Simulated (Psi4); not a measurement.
# HF/STO-3G run of CHClFNOSi (SMILES O=C=N[SiH](F)Cl)

What is the vertical ionisation energy of CHClFNOSi at HF/STO-3G? 

The calculation is run with Psi4 1.11.

## Step 1: The system as given

CHClFNOSi has 7 atoms, charge 0, and is taken as a singlet. SMILES: `O=C=N[SiH](F)Cl`. Geometry: relaxed at PBE0-D4/def2-TZVP. This is one conformer, not always the lowest.

Bond lengths: O1–C2 1.159 Å, C2–N3 1.198 Å, N3–Si4 1.686 Å, Si4–F5 1.581 Å, Si4–Cl6 2.029 Å, Si4–H7 1.466 Å. Angles: O1–C2–N3 177.6°, C2–N3–Si4 156.6°, N3–Si4–F5 108.1°, N3–Si4–Cl6 110.5°, F5–Si4–Cl6 108.3°, N3–Si4–H7 110.6°, F5–Si4–H7 109.0°, Cl6–Si4–H7 110.3°.

## Step 2: A single-point energy at HF/STO-3G

File calc.py:

```python
import psi4

psi4.set_memory('1600 MB')
psi4.set_num_threads(1)
psi4.set_output_file('chclfnosi.out', False)

m = psi4.geometry("""
0 1
O      0.815200    -2.357500     1.658700
C      0.512200    -1.559700     0.874600
N      0.199300    -0.771000     0.028300
Si    -0.274200     0.722000    -0.596700
F      0.917700     1.292700    -1.464400
Cl    -0.652900     2.033600     0.904000
H     -1.456100     0.571700    -1.450200
symmetry c1
no_reorient
no_com
""")

options = {'puream': True, 'e_convergence': 1e-09, 'd_convergence': 1e-08, 'scf_type': 'pk'}
psi4.set_options(options)

E = psi4.energy('scf/STO-3G', molecule=m)
print(f'total energy {E:.8f} hartree = {E * 27.211386:.5f} eV')
```

On the command line:

```console
$ python calc.py
```

chclfnosi.out:

```text
Psi4 1.11 release

   => Loading Basis Set <=

    Name: STO-3G
    Role: ORBITAL
    Keyword: BASIS

         ---------------------------------------------------------
                                   SCF
                              RHF Reference
                        1 Threads,   1525 MiB Core
         ---------------------------------------------------------

  ==> Geometry <==

    Molecular point group: c1
    Full point group: C1

    Geometry (in Angstrom), charge = 0, multiplicity = 1:

       Center              X                  Y                   Z               Mass
    ------------   -----------------  -----------------  -----------------  -----------------
         O            0.815200000000    -2.357500000000     1.658700000000    15.994914619570
         C            0.512200000000    -1.559700000000     0.874600000000    12.000000000000
         N            0.199300000000    -0.771000000000     0.028300000000    14.003074004430
         SI          -0.274200000000     0.722000000000    -0.596700000000    27.976926534650
         F            0.917700000000     1.292700000000    -1.464400000000    18.998403162730
         CL          -0.652900000000     2.033600000000     0.904000000000    34.968852682000
         H           -1.456100000000     0.571700000000    -1.450200000000     1.007825032230

  Running in c1 symmetry.

  Rotational constants: A =      0.11271  B =      0.04489  C =      0.03524 [cm^-1]
  Rotational constants: A =   3379.08878  B =   1345.63379  C =   1056.39438 [MHz]
  Nuclear repulsion =  337.961761525461839

  Charge       = 0
  Multiplicity = 1
  Electrons    = 62
  Nalpha       = 31
  Nbeta        = 31

  ==> Algorithm <==

  SCF Algorithm Type is PK.
  DIIS enabled.
  MOM disabled.
  Fractional occupation disabled.
  Guess Type is SAD.
  Energy threshold   = 1.00e-09
  Density threshold  = 1.00e-08
  Integral threshold = 1.00e-12

  ==> Primary Basis <==

  Basis Set: STO-3G
    Blend: STO-3G
    Number of shells: 23
    Number of basis functions: 39
    Number of Cartesian functions: 39
    Spherical Harmonics?: true
    Max angular momentum: 1

  ==> Integral Setup <==

  Using in-core PK algorithm.
   Calculation information:
      Number of atoms:                   7
      Number of AO shells:              23
      Number of primitives:             69
      Number of atomic orbitals:        39
      Number of basis functions:        39

      Integral cutoff                 1.00e-12
      Number of threads:                 1

  Performing in-core PK
  Using 609180 doubles for integral storage.
  We computed 26938 shell quartets total.
  Whereas there are 38226 unique shell quartets.

  ==> DiskJK: Disk-Based J/K Matrices <==

    J tasked:                  Yes
    K tasked:                  Yes
    wK tasked:                  No
    Memory [MiB]:             1144
    Schwarz Cutoff:          1E-12

  Minimum eigenvalue in the overlap matrix is 1.5959313888E-01.
  Reciprocal condition number of the overlap matrix is 7.9268257985E-02.
    Using symmetric orthogonalization.

  ==> Pre-Iterations <==

  SCF Guess: Superposition of Atomic Densities via on-the-fly atomic UHF (no occupation information).

   -------------------------
    Irrep   Nso     Nmo
   -------------------------
     A         39      39
   -------------------------
    Total      39      39
   -------------------------

  ==> Iterations <==

                        Total Energy        Delta E     RMS |[F,P]|

   @RHF iter SAD: -1001.36359795823739   -1.00136e+03   0.00000e+00
   @RHF iter   1: -1003.70667411822308   -2.34308e+00   1.23339e-02 DIIS/ADIIS
   @RHF iter   2: -1003.83239107195868   -1.25717e-01   6.67058e-03 DIIS/ADIIS
   @RHF iter   3: -1003.86586678931292   -3.34757e-02   1.87921e-03 DIIS/ADIIS
   @RHF iter   4: -1003.86892231354989   -3.05552e-03   4.84739e-04 DIIS/ADIIS
   @RHF iter   5: -1003.86922106903592   -2.98755e-04   1.35336e-04 DIIS/ADIIS
   @RHF iter   6: -1003.86925433935028   -3.32703e-05   2.90753e-05 DIIS
   @RHF iter   7: -1003.86925633655187   -1.99720e-06   8.33679e-06 DIIS
   @RHF iter   8: -1003.86925661455837   -2.78006e-07   3.86843e-06 DIIS
   @RHF iter   9: -1003.86925670261189   -8.80535e-08   1.35795e-06 DIIS
   @RHF iter  10: -1003.86925671295978   -1.03479e-08   3.14797e-07 DIIS
   @RHF iter  11: -1003.86925671325184   -2.92061e-10   4.61662e-08 DIIS
   @RHF iter  12: -1003.86925671325787   -6.02540e-12   9.58265e-09 DIIS
  Energy and wave function converged.

  ==> Post-Iterations <==

    Orbital Energies [Eh]
    ---------------------

    Doubly Occupied:

       1A   -103.660601     2A    -68.165448     3A    -25.896120
       4A    -20.343592     5A    -15.302510     6A    -11.233690
       7A    -10.353692     8A     -7.797479     9A     -7.791902
      10A     -7.791838    11A     -6.131917    12A     -4.158939
      13A     -4.157779    14A     -4.156832    15A     -1.499259
      16A     -1.410438    17A     -1.180519    18A     -1.035443
      19A     -0.778930    20A     -0.632747    21A     -0.607006
      22A     -0.600478    23A     -0.588749    24A     -0.549527
      25A     -0.522571    26A     -0.478311    27A     -0.445576
      28A     -0.413503    29A     -0.405829    30A     -0.343738
      31A     -0.341706

    Virtual:

      32A      0.283953    33A      0.330299    34A      0.388677
      35A      0.445682    36A      0.516657    37A      0.554293
      38A      0.705468    39A      1.443989

    Final Occupation by Irrep:
              A
    DOCC [    31 ]
    NA   [    31 ]
    NB   [    31 ]

  @RHF Final Energy: -1003.86925671325787

   => Energetics <=

    Nuclear Repulsion Energy =            337.9617615254618386
    One-Electron Energy =               -2066.1087041156647501
    Two-Electron Energy =                 724.2776858769449291
    Total Energy =                      -1003.8692567132578688

Computation Completed

Properties will be evaluated at   0.000000,   0.000000,   0.000000 [a0]

Properties computed using the SCF density matrix

 Multipole Moments:

 ------------------------------------------------------------------------------------
     Multipole            Electronic (a.u.)      Nuclear  (a.u.)        Total (a.u.)
 ------------------------------------------------------------------------------------

 L = 1.  Multiply by 2.5417464519 to convert [e a0] to [Debye]
 Dipole X            :         -5.6956442            5.3951681           -0.3004762
 Dipole Y            :        -44.1632289           43.9739269           -0.1893020
 Dipole Z            :        -21.7656678           20.9753931           -0.7902747
 Magnitude           :                                                    0.8664036

 ------------------------------------------------------------------------------------

	total time  =          0 seconds =       0.00 minutes
```

On the terminal:

```text
total energy -1003.86925671 hartree = -27316.67384 eV
```

Wall time 1.4 s (1 thread of Intel Xeon 6975P-C (Granite Rapids), shared host); peak memory 0.18 GiB.

## Step 3: The doublet cation at the same level

File job.json:

```json
{
  "schema_name": "qcschema_input",
  "schema_version": 1,
  "molecule": {
    "schema_name": "qcschema_molecule",
    "schema_version": 2,
    "symbols": ["O", "C", "N", "Si", "F", "Cl", "H"],
    "geometry": [1.54050474, -4.45502934, 3.13448872, 0.96791772, -2.94740584, 1.65275447, 0.37662242, -1.45697884, 0.05347925, -0.5181629, 1.36438226, -1.12759958, 1.73420166, 2.44284896, -2.76731494, -1.23380219, 3.84294705, 1.70831242, -2.75163021, 1.08035643, -2.74048083],
    "molecular_charge": 1,
    "molecular_multiplicity": 2,
    "fix_symmetry": "c1",
    "fix_com": true,
    "fix_orientation": true
  },
  "driver": "energy",
  "model": {
    "method": "scf",
    "basis": "STO-3G"
  },
  "keywords": {
    "reference": "uhf",
    "puream": true,
    "e_convergence": 1e-09,
    "d_convergence": 1e-08,
    "scf_type": "pk",
    "maxiter": 100
  }
}
```

On the command line:

```console
$ psi4 --qcschema job.json -n 1 --memory 1600MB
```

stdout:

```text
[...]
  Running in c1 symmetry.
[...]
  Nuclear repulsion =  337.961761580567213
[...]
  Multiplicity = 2
[...]
  Nalpha       = 31
  Nbeta        = 30
[...]
    Number of basis functions: 39
[...]
   @UHF iter   1: -1003.34761477216148   -1.98402e+00   1.31062e-02 DIIS/ADIIS
[...]
   @UHF iter  27: -1003.59777966011632   -3.63798e-12   6.31784e-09 DIIS
[...]
   @S^2 Observed:                9.461401038E-01
[...]
    Orbital Energies [Eh]
    ---------------------
    Alpha Occupied:
       1A   -103.863851     2A    -68.387073     3A    -26.116663
       4A    -20.868939     5A    -15.785273     6A    -11.606139
       7A    -10.551174     8A     -7.995147     9A     -7.989122
      10A     -7.988908    11A     -6.354289    12A     -4.380463
      13A     -4.380063    14A     -4.378862    15A     -1.840899
      16A     -1.697758    17A     -1.590818    18A     -1.222249
      19A     -1.114720    20A     -1.014208    21A     -1.011847
      22A     -0.971979    23A     -0.857528    24A     -0.830196
      25A     -0.793159    26A     -0.734150    27A     -0.704659
      28A     -0.679276    29A     -0.619176    30A     -0.590341
      31A     -0.581365
[...]
  @UHF Final Energy: -1003.59777966011632
   => Energetics <=
    Nuclear Repulsion Energy =            337.9617615805672131
    One-Electron Energy =               -2049.4504796328033080
    Two-Electron Energy =                 707.8909383921196650
    Total Energy =                      -1003.5977796601163163
  UHF NO Occupations:
  HONO-2 :   29  A 1.9952632
  HONO-1 :   30  A 1.9060180
[...]
 Multipole Moments:
 ------------------------------------------------------------------------------------
     Multipole            Electronic (a.u.)      Nuclear  (a.u.)        Total (a.u.)
 ------------------------------------------------------------------------------------
 L = 1.  Multiply by 2.5417464519 to convert [e a0] to [Debye]
 Dipole X            :         -5.1440583            5.3951681            0.2511098
 Dipole Y            :        -46.0217578           43.9739269           -2.0478308
 Dipole Z            :        -20.6568771           20.9753931            0.3185160
 Magnitude           :                                                    2.0876110
[...]
```

The result, in JSON:

```text
{
 "driver": "energy",
 "model": {
  "method": "scf",
  "basis": "STO-3G"
 },
 "success": true,
 "return_result": -1003.5977796601163,
 "properties": {
  "calcinfo_nbasis": 39,
  "calcinfo_nmo": 39,
  "calcinfo_nalpha": 31,
  "calcinfo_nbeta": 30,
  "calcinfo_natom": 7,
  "nuclear_repulsion_energy": 337.9617615805672,
  "return_energy": -1003.5977796601163,
  "scf_one_electron_energy": -2049.4504796328033,
  "scf_two_electron_energy": 707.8909383921197,
  "scf_dipole_moment": [0.25110982138898486, -2.047830841890864, 0.31851598206411325],
  "scf_total_energy": -1003.5977796601163,
  "scf_iterations": 27
 }
}
```

Wall time 1.5 s (1 thread of Intel Xeon 6975P-C (Granite Rapids), shared host); peak memory 0.18 GiB.

## Step 4: Summary of results

Level: HF/STO-3G.

| quantity | value |
| --- | --- |
| singlet CHClFNOSi: total energy | -1003.86926 Eh |
| singlet CHClFNOSi: dipole moment | 2.20 D |
| singlet CHClFNOSi: HOMO energy | -9.30 eV |
| singlet CHClFNOSi: LUMO energy | 7.73 eV |
| singlet CHClFNOSi: HOMO–LUMO gap | 17.03 eV |
| doublet cation: total energy | -1003.59778 Eh |
| doublet cation: HOMO energy (highest over α and β) | -15.79 eV |
| doublet cation: LUMO energy (lowest over α and β) | -5.57 eV |
| doublet cation: ⟨S²⟩ | 0.946 |
| vertical ionisation energy (to the doublet cation) | 7.387 eV |

The vertical ionisation energy comes to 7.39 eV (170 kcal/mol). −ε(HOMO) before ionisation, 9.30 eV, is 1.91 eV above this ionisation energy. In a minimal basis such a difference can be off by several eV, whatever the method. ⟨S²⟩ (doublet cation) is 0.95 where a pure doublet has 0.75: the reference is spin-contaminated.
